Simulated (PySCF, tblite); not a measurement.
**C₅H₁₁GeNO: geometry, infrared bands and NMR shifts**

Aim: predict the infrared bands and NMR shifts of C₅H₁₁GeNO (`CC(=O)[C@H]1[CH2][Ge@H]([NH2])[CH2]1`).

Computed with tblite 0.8.0 and PySCF 2.14.0, with density-fitted response routines of our own, on a single molecule in the gas phase. Atoms count from 0, in the outputs and in this text.

## Step 1: The starting structure

19 atoms, charge 0, multiplicity 1; geometry from: force field or distance geometry start.

Bonds of the start (Å): C0–C1 1.51, C1–O2 1.23, C1–C3 1.51, C3–C4 1.53, C4–Ge5 1.93, Ge5–N6 1.86, Ge5–C7 1.95, C7–C3 1.54, C0–H8 1.11, C0–H9 1.10, C0–H10 1.11, C3–H11 1.10, C4–H12 1.11, C4–H13 1.12, Ge5–H14 1.54, N6–H15 1.06, N6–H16 1.05, C7–H17 1.12, C7–H18 1.11.

## Step 2: Geometry optimisation with GFN2-xTB

The job: settings as JSON, then the geometry in Å.

```
{"job": {"kind": "relax", "xc": "GFN2-xTB", "basis": "xTB"}, "charge": 0, "multiplicity": 1}
C      3.032600    -0.266400     0.165300
C      1.603700    -0.740600     0.040400
O      1.405400    -1.951000    -0.013800
C      0.452300     0.239700     0.007300
C     -0.454000     0.044600    -1.203600
Ge    -2.046400    -0.351400    -0.179700
N     -3.257200     1.065000    -0.198300
C     -0.600900    -0.050500     1.094300
H      3.488800    -0.685600     1.086900
H      3.600400    -0.604000    -0.712600
H      3.069800     0.842300     0.216600
H      0.794800     1.284100     0.087200
H     -0.176100    -0.810400    -1.848400
H     -0.569200     0.987500    -1.789900
H     -2.608200    -1.782100    -0.272300
H     -3.826400     0.981000     0.691500
H     -2.699500     1.944500    -0.106800
H     -0.410100    -0.973800     1.691600
H     -0.809500     0.836400     1.731200
```

Run with:

```console
$ OMP_NUM_THREADS=1 python probes_run.py task.json out
```

One launch serves the whole session: the jobs run in the order shown.

What it wrote:

```text
step      E/eV     max force
  0    -684.63698    2.349
  1    -684.83587    1.815
  2    -684.89073    1.058
  3    -684.94580    0.629
  4    -685.06273    0.694
  5    -685.08931    0.447
  6    -685.11699    0.299
  7    -685.12974    0.320
  8    -685.14834    0.297
  9    -685.15957    0.228
 10    -685.16823    0.178
 11    -685.17451    0.184
 12    -685.18105    0.191
 13    -685.18695    0.167
 14    -685.19099    0.153
 15    -685.19333    0.128
 16    -685.19522    0.130
 17    -685.19718    0.143
 18    -685.19911    0.121
 19    -685.20100    0.128
 20    -685.20308    0.108
 21    -685.20554    0.130
 22    -685.20815    0.125
 23    -685.21052    0.138
 24    -685.21272    0.131
 25    -685.21496    0.107
 26    -685.21723    0.129
 27    -685.21946    0.117
 28    -685.22155    0.137
 29    -685.22338    0.115
 30    -685.22469    0.085
 31    -685.22538    0.044
 32    -685.22577    0.043
 33    -685.22608    0.044
 34    -685.22634    0.040
 35    -685.22655    0.029
 36    -685.22674    0.032
 37    -685.22693    0.046
 38    -685.22714    0.045
 39    -685.22734    0.030
 40    -685.22749    0.031
 41    -685.22761    0.027
 42    -685.22771    0.027
 43    -685.22781    0.024
 44    -685.22791    0.025
 45    -685.22799    0.019
 46    -685.22807    0.020
 47    -685.22815    0.026
 48    -685.22826    0.029
 49    -685.22841    0.033
 50    -685.22860    0.037
 51    -685.22879    0.032
 52    -685.22896    0.028
 53    -685.22915    0.032
 54    -685.22942    0.041
 55    -685.22988    0.056
 56    -685.23064    0.072
 57    -685.23196    0.083
 58    -685.23426    0.167
 59    -685.23753    0.263
 60    -685.24274    0.230
 61    -685.23669    0.525
 62    -685.25748    0.328
 63    -685.26642    0.463
 64    -685.28184    0.262
 65    -685.30015    0.508
 66    -685.31372    0.512
 67    -685.31858    0.643
 68    -685.33924    0.358
 69    -685.35389    0.284
 70    -685.37586    0.495
 71    -685.38667    0.244
 72    -685.39521    0.201
 73    -685.39928    0.169
 74    -685.40204    0.187
 75    -685.40435    0.111
 76    -685.40718    0.110
 77    -685.40925    0.124
 78    -685.41120    0.111
 79    -685.41262    0.088
 80    -685.41348    0.072
 81    -685.41403    0.068
 82    -685.41458    0.061
 83    -685.41534    0.061
 84    -685.41617    0.064
 85    -685.41719    0.073
 86    -685.41838    0.070
 87    -685.41995    0.100
 88    -685.42197    0.127
 89    -685.42425    0.106
 90    -685.42642    0.117
 91    -685.42810    0.109
 92    -685.42969    0.106
 93    -685.43087    0.217
 94    -685.43261    0.108
 95    -685.43441    0.070
 96    -685.43575    0.089
 97    -685.43676    0.095
 98    -685.43775    0.066
 99    -685.43884    0.122
100    -685.44009    0.103
101    -685.44118    0.109
102    -685.44230    0.083
103    -685.44297    0.049
104    -685.44347    0.058
105    -685.44386    0.064
106    -685.44432    0.051
107    -685.44489    0.057
108    -685.44554    0.049
109    -685.44624    0.052
110    -685.44692    0.052
111    -685.44752    0.046
112    -685.44794    0.054
113    -685.44828    0.041
114    -685.44868    0.051
115    -685.44937    0.066
116    -685.45039    0.074
117    -685.45161    0.079
118    -685.45276    0.079
119    -685.45368    0.081
120    -685.45457    0.087
121    -685.45554    0.118
122    -685.45665    0.105
123    -685.45781    0.102
124    -685.45920    0.065
125    -685.46024    0.060
126    -685.46087    0.056
127    -685.46145    0.054
128    -685.46201    0.051
129    -685.46276    0.074
130    -685.46346    0.096
131    -685.46445    0.083
132    -685.46525    0.085
133    -685.46637    0.071
134    -685.46713    0.079
135    -685.46844    0.088
136    -685.46986    0.086
137    -685.47079    0.133
138    -685.47193    0.108
139    -685.47320    0.098
140    -685.47551    0.149
141    -685.47650    0.095
142    -685.47791    0.048
143    -685.47905    0.084
144    -685.47965    0.034
145    -685.47998    0.041
146    -685.48024    0.043
147    -685.48046    0.032
148    -685.48069    0.028
149    -685.48087    0.028
150    -685.48104    0.031
151    -685.48124    0.033
152    -685.48144    0.026
153    -685.48156    0.021
154    -685.48162    0.019
155    -685.48167    0.017
156    -685.48172    0.014
157    -685.48176    0.014
158    -685.48179    0.008
```

Step by step: (not every step is listed)

```csv
step,energy from step 0 (eV),largest force (eV/Å)
0,0.0000,2.3487
1,-0.1989,1.8149
2,-0.2537,1.0578
3,-0.3088,0.6294
4,-0.4257,0.6937
5,-0.4523,0.4468
6,-0.4800,0.2988
7,-0.4928,0.3199
8,-0.5114,0.2969
22,-0.5712,0.1253
36,-0.5898,0.0324
50,-0.5916,0.0373
64,-0.6449,0.2616
78,-0.7742,0.1112
92,-0.7927,0.1062
106,-0.8073,0.0515
120,-0.8176,0.0867
134,-0.8302,0.0794
148,-0.8437,0.0277
153,-0.8446,0.0209
154,-0.8446,0.0185
155,-0.8447,0.0175
156,-0.8447,0.0136
157,-0.8448,0.0139
158,-0.8448,0.0082
```

Close pairs (by a distance rule), those that changed most:

```csv
bond,before (Å),after (Å),change (Å)
Ge5–C7,1.950,2.023,+0.072
C4–Ge5,1.934,2.000,+0.066
N6–H15,1.060,1.008,-0.052
Ge5–H14,1.540,1.502,-0.038
N6–H16,1.045,1.009,-0.037
Ge5–N6,1.863,1.827,-0.036
C7–H17,1.116,1.087,-0.029
C4–H13,1.116,1.090,-0.026
```

The end geometry stands in the next job.

## Step 3: Harmonic vibrations with GFN2-xTB

The job: settings as JSON, then the geometry in Å.

```
{"job": {"kind": "ir", "xc": "GFN2-xTB", "basis": "xTB"}, "charge": 0, "multiplicity": 1}
C      2.843764    -0.752914     0.087841
C      1.344812    -0.780113    -0.017905
O      0.713263    -1.801133    -0.159372
C      0.626973     0.534705     0.072406
C     -0.324424     0.612270    -1.138564
Ge    -1.700721    -0.383032    -0.083000
N     -3.350820     0.388065    -0.230066
C     -0.378402     0.397952     1.233152
H      3.132553    -0.285355     1.027536
H      3.251278    -1.759407     0.036869
H      3.249946    -0.151511    -0.723605
H      1.321678     1.372691     0.165441
H      0.110944     0.228964    -2.058212
H     -0.638700     1.641659    -1.311691
H     -1.990633    -1.851976    -0.202353
H     -4.120603    -0.026549     0.271518
H     -3.410556     1.391197    -0.143529
H      0.011656    -0.149105     2.088090
H     -0.701810     1.382843     1.572400
```

What it wrote:

```text
mode    cm-1     km/mol
  1      41.0      2.95
  2     111.5      7.79
  3     130.0      4.10
  4     135.3      2.07
  5     142.1      4.43
  6     217.3     35.11
  7     248.5      1.14
  8     296.1      2.60
  9     301.0      6.59
 10     430.5      3.38
 11     465.8    257.23
 12     498.3     36.14
 13     532.4     69.40
 14     561.0     31.68
 15     585.2     30.91
 16     619.6     92.21
 17     646.8     48.47
 18     685.1     21.87
 19     714.8     56.00
 20     782.1    116.92
 21     795.0     57.30
 22     855.4     20.52
 23     958.3      1.22
 24     982.9     13.18
 25     996.2      0.49
 26     997.4     22.82
 27    1062.3      8.50
 28    1111.5      0.70
 29    1121.7     21.86
 30    1165.3    108.06
 31    1170.1     10.85
 32    1225.6      0.22
 33    1314.1     61.42
 34    1364.8     41.07
 35    1449.1      1.19
 36    1451.4     13.41
 37    1456.4      0.33
 38    1456.8      9.76
 39    1495.2     25.69
 40    1745.8    203.95
 41    1966.5    360.25
 42    2942.7     61.99
 43    2962.9     25.96
 44    2972.8     82.35
 45    3001.2     56.47
 46    3003.6     31.38
 47    3018.2     11.14
 48    3025.5      5.22
 49    3050.2     15.77
 50    3445.9      2.73
 51    3475.6      2.59
```

The strongest bands and the atoms that carry them (share of the mass-weighted mode):

```csv
cm⁻¹,km/mol,atoms
466,257.2,"N6 28 %, H16 24 %, H14 21 %, H15 17 %"
532,69.4,"C7 34 %, C4 20 %, Ge5 13 %"
620,92.2,"N6 33 %, H16 23 %, H14 22 %, Ge5 13 %"
782,116.9,"H16 27 %, H15 19 %, H14 16 %, N6 10 %"
1165,108.1,"H11 32 %, C1 31 %, H9 11 %"
1746,203.9,"C1 62 %, O2 36 %"
1966,360.2,H14 98 %
2973,82.3,H13 79 %
```

## Step 4: NMR shieldings: PBE0/pcSseg-1

Settings changed since step 3:

```diff
@@ -1,2 +1,2 @@
-{"job": {"kind": "ir", "xc": "GFN2-xTB", "basis": "xTB"}, "charge": 0, "multiplicity": 1}
+{"job": {"kind": "nmr", "xc": "PBE0", "basis": "pcSseg-1"}, "charge": 0, "multiplicity": 1}
 C      2.843764    -0.752914     0.087841
```

Method: GIAO PBE0/pcSseg-1 NMR shielding, non-relativistic, gas phase.

What it wrote:

```text
coarse grid: 70808 points
cycle   1  E = -2403.0193218194  dE =  3.866e-01  |g| = 1.220e+00  |ddm| = 4.016e+00
cycle   2  E = -2402.6290441429  dE =  3.903e-01  |g| = 1.854e+00  |ddm| = 2.415e+00
cycle   3  E = -2403.1912930048  dE = -5.622e-01  |g| = 4.132e-01  |ddm| = 1.936e+00
cycle   4  E = -2403.2212713318  dE = -2.998e-02  |g| = 9.074e-02  |ddm| = 3.486e-01
cycle   5  E = -2403.2225828553  dE = -1.312e-03  |g| = 2.077e-02  |ddm| = 8.288e-02
cycle   6  E = -2403.2226794703  dE = -9.661e-05  |g| = 6.092e-03  |ddm| = 2.162e-02
cycle   7  E = -2403.2226865901  dE = -7.120e-06  |g| = 1.563e-03  |ddm| = 6.127e-03
final grid: 150376 points
cycle   8  E = -2403.2226999546  dE =  8.001e-07  |g| = 2.630e-03  |ddm| = 4.915e-03
cycle   9  E = -2403.2226965605  dE =  3.394e-06  |g| = 4.871e-03  |ddm| = 6.505e-03
cycle  10  E = -2403.2227014092  dE = -4.849e-06  |g| = 4.606e-04  |ddm| = 4.160e-03
cycle  11  E = -2403.2227014497  dE = -4.051e-08  |g| = 5.676e-05  |ddm| = 3.737e-04
cycle  12  E = -2403.2227014504  dE = -7.103e-10  |g| = 1.586e-05  |ddm| = 7.306e-05
converged SCF energy = -2403.2227014504

GIAO shielding tensors (ppm)
atom      isotropic    diamagn.    paramagn.     s11        s22        s33       span
  0 C      154.303     251.531     -97.228    133.250    138.331    191.328     58.078
  1 C      -38.404     252.739    -291.144   -125.162    -92.021    101.970    227.133
  2 O     -283.870     404.646    -688.516   -812.159   -389.541    350.090   1162.249
  3 C      141.880     253.953    -112.074    131.791    140.798    153.050     21.259
  4 C      148.936     251.072    -102.136    115.453    155.506    175.848     60.395
  5 Ge    1322.880    2756.359   -1433.479   1220.125   1345.051   1403.465    183.340
  6 N      234.804     318.292     -83.487    212.064    233.965    258.385     46.321
  7 C      144.544     252.250    -107.707    111.941    153.073    168.616     56.675
  8 H       29.317      29.662      -0.344     26.030     29.066     32.857      6.827
  9 H       29.745      28.101       1.644     26.011     27.771     35.453      9.441
 10 H       29.329      29.505      -0.176     26.072     28.898     33.018      6.946
 11 H       28.824      35.409      -6.586     25.276     26.593     34.601      9.325
 12 H       30.035      31.916      -1.881     25.037     27.975     37.093     12.055
 13 H       29.883      32.635      -2.753     25.919     28.589     35.140      9.221
 14 H       25.837      29.428      -3.591     17.813     22.589     37.107     19.294
 15 H       31.085      29.671       1.414     23.368     26.324     43.563     20.195
 16 H       31.350      32.125      -0.775     23.614     28.365     42.070     18.456
 17 H       30.053      32.414      -2.362     25.182     28.267     36.709     11.527
 18 H       30.015      32.886      -2.872     26.112     28.498     35.434      9.323
```

Run time: 50 s. Hardware: 1 thread of Arm Neoverse V1, shared host; peak memory 1 GiB.

The references, computed at this level on geometries of the same kind, shield at (ppm): 1H TMS 31.72, 13C TMS 186.9, 15N NH3 267.7, 17O H2O 336.1, 73Ge GeMe4 1331. Their shielding less the atom's gives the shift. The references are single molecules in the gas phase, so shifts against H2O, NH3, PH3, H3PO4 or CFCl3 are not on the usual liquid scales and can be off by tens of ppm. Atoms listed in one row are averaged.

```csv
atoms,environment,σ (ppm),δ (ppm)
C1,ketone carbonyl carbon,-38.4,225.3
C3,sp3 CH α to a carbonyl,141.9,45.0
"C4, C7",sp3 CH2 bonded to Ge,146.7,40.2
C0,methyl carbon α to a carbonyl,154.3,32.6
H14,"hydrogen on a germanium bonded to 2 C, N, in a 4-membered ring",25.84,5.88
H11,hydrogen on an sp3 CH α to a carbonyl,28.82,2.89
"H8, H9, H10",hydrogen on a methyl carbon α to a carbonyl,29.46,2.25
"H13, H18",hydrogen on an sp3 CH2 bonded to Ge,29.95,1.77
"H12, H17",hydrogen on an sp3 CH2 bonded to Ge,30.04,1.67
"H15, H16",hydrogen on a nitrogen bonded to Ge,31.22,0.50
O2,ketone oxygen,-283.9,619.9
Ge5,"germanium bonded to 2 C, N, H, in a 4-membered ring",1323,8
N6,"nitrogen bonded to Ge, 2 H",234.8,32.9
```

Charges from the same density, by scheme (e):

```csv
atoms,Mulliken,IAO,Hirshfeld,ESP fit
C0,-0.23,-0.47,-0.12,-0.51
C1,0.24,0.40,0.18,0.66
O2,-0.37,-0.42,-0.21,-0.54
C3,-0.38,-0.16,-0.05,0.28
"C4, C7",-0.34,-0.52,-0.16,-0.70
Ge5,0.71,0.88,0.40,0.85
N6,-0.67,-0.81,-0.34,-1.08
```

Mayer bond orders: C0–C1 1.04, C1–O2 1.96, C1–C3 0.87, C3–C4 0.96, C4–Ge5 0.91, Ge5–N6 0.96, Ge5–C7 0.86, C7–C3 0.96.

Ring of atoms C3, C4, Ge5, C7: NICS(0) -2.1, NICS(1) -1.1, NICS(1)zz -0.3 ppm (means of both faces).

The two faces differ (NICS(1)zz 3.3 and -3.8 ppm).

## Step 5: Summary of results

| quantity | value |
| --- | --- |
| strongest single infrared mode (GFN2-xTB) | 1966 cm⁻¹, 360 km/mol |
| zero-point energy (GFN2-xTB) | 93.2 kcal/mol |
| 13C shifts against TMS (PBE0/pcSseg-1, means over atoms taken as alike) | 225.3, 45.0, 40.2, 32.6 ppm |
| 1H shifts against TMS (PBE0/pcSseg-1, means over atoms taken as alike) | 5.88, 2.89, 2.25, 1.77, 1.67, 0.50 ppm |
| 17O shifts against H2O (PBE0/pcSseg-1) | 619.9 ppm |
| 73Ge shifts against GeMe4 (PBE0/pcSseg-1) | 8 ppm |
| 15N shifts against NH3 (PBE0/pcSseg-1) | 32.9 ppm |

In words: Over 158 steps the energy fell by 0.845 eV; of the close pairs, Ge5–C7 changed most, 1.950 to 2.023 Å. All 51 modes are real, so the xTB geometry is a minimum. The strongest single mode, at 1966 cm⁻¹, moves mainly H14. Unscaled tight-binding wavenumbers are off by several per cent, some by more. Its intensities can rank the bands wrongly. C1 (ketone carbonyl carbon) lies farthest downfield among carbon, at 225.3 ppm; low-lying n→π* states of the double bond to the heteroatom give a large paramagnetic term (-291 ppm). At PBE0/pcSseg-1: The widest tensor belongs to O2: span 1162 ppm, with a paramagnetic part of -689 ppm. Spin-orbit coupling is left out, which matters for shieldings and couplings at and beside the heavy atoms.
